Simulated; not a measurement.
Write a Python script for the program through its Python package that makes a rigid scan of one bond angle of GaH₅N₂S, SMILES [NH2][Ga]([NH2])[SH]. Level of theory (for the species named): B3LYP, def2-SVP basis, multiplicity 1.

```csv
atom,x (Å),y (Å),z (Å)
N,0.9278,0.6299,-1.7773
Ga,-0.2081,-0.1297,-0.0971
N,0.1967,-1.4338,1.2000
S,-2.0907,0.5814,0.8517
H,-0.0556,0.2111,-1.7411
H,1.1043,1.0520,-0.8368
H,0.9756,-0.6821,1.3136
H,0.2963,-1.7358,0.2127
H,-1.0577,1.4606,0.8571
```

The script, `gah5n2s.py`:
```python
"""Energy of GaH5N2S against one bond angle."""

import dft as az
from ase import Atoms

atoms = Atoms(["N", "Ga", "N", "S", "H", "H", "H", "H", "H"], positions=[
    (0.9278, 0.6299, -1.7773),
    (-0.2081, -0.1297, -0.0971),
    (0.1967, -1.4338, 1.2),
    (-2.0907, 0.5814, 0.8517),
    (-0.0556, 0.2111, -1.7411),
    (1.1043, 1.052, -0.8368),
    (0.9756, -0.6821, 1.3136),
    (0.2963, -1.7358, 0.2127),
    (-1.0577, 1.4606, 0.8571),
])

# start the scan from a relaxed geometry
first = az.Crystal.molecule_from_ase(atoms).calculation()
first = first.basis(gaussian="def2-SVP")
first = first.functional("B3LYP")
first = first.relax(force_tolerance=0.02, max_steps=80)
atoms.positions = first.run(threads=1).report["positions_ang"]

rows = []
for angle in [85, 95, 105, 115, 125, 140, 160]:
    bent = atoms.copy()
    bent.set_angle(1, 3, 8, angle, indices=[8])
    calculation = az.Crystal.molecule_from_ase(bent).calculation()
    calculation = calculation.basis(gaussian="def2-SVP").functional("B3LYP")
    rows.append((angle, calculation.run(threads=1).report["free_energy_ev"]))
floor = min(e for _, e in rows)
for angle, e in rows:
    print(f"angle Ga1-S3-H8 = {angle:3d} deg   {1000 * (e - floor):9.1f} meV")
```

Output of `python gah5n2s.py`:
```text
angle Ga1-S3-H8 =  85 deg        40.4 meV
angle Ga1-S3-H8 =  95 deg         0.0 meV
angle Ga1-S3-H8 = 105 deg        53.3 meV
angle Ga1-S3-H8 = 115 deg       191.0 meV
angle Ga1-S3-H8 = 125 deg       400.8 meV
angle Ga1-S3-H8 = 140 deg       810.2 meV
angle Ga1-S3-H8 = 160 deg      1374.7 meV
```

Caveats:
- The scan is rigid, and the energies are electronic, in a modest basis. The zero is the lowest point of the grid, which needn't be the minimum.
- b3lyp holds the VWN-RPA fit, as in Gaussian; the form of ORCA and Turbomole is b3lyp5.
- It ran for 100 s on 1 thread of Arm Neoverse V2 (shared host), peak memory 0.32 GiB.
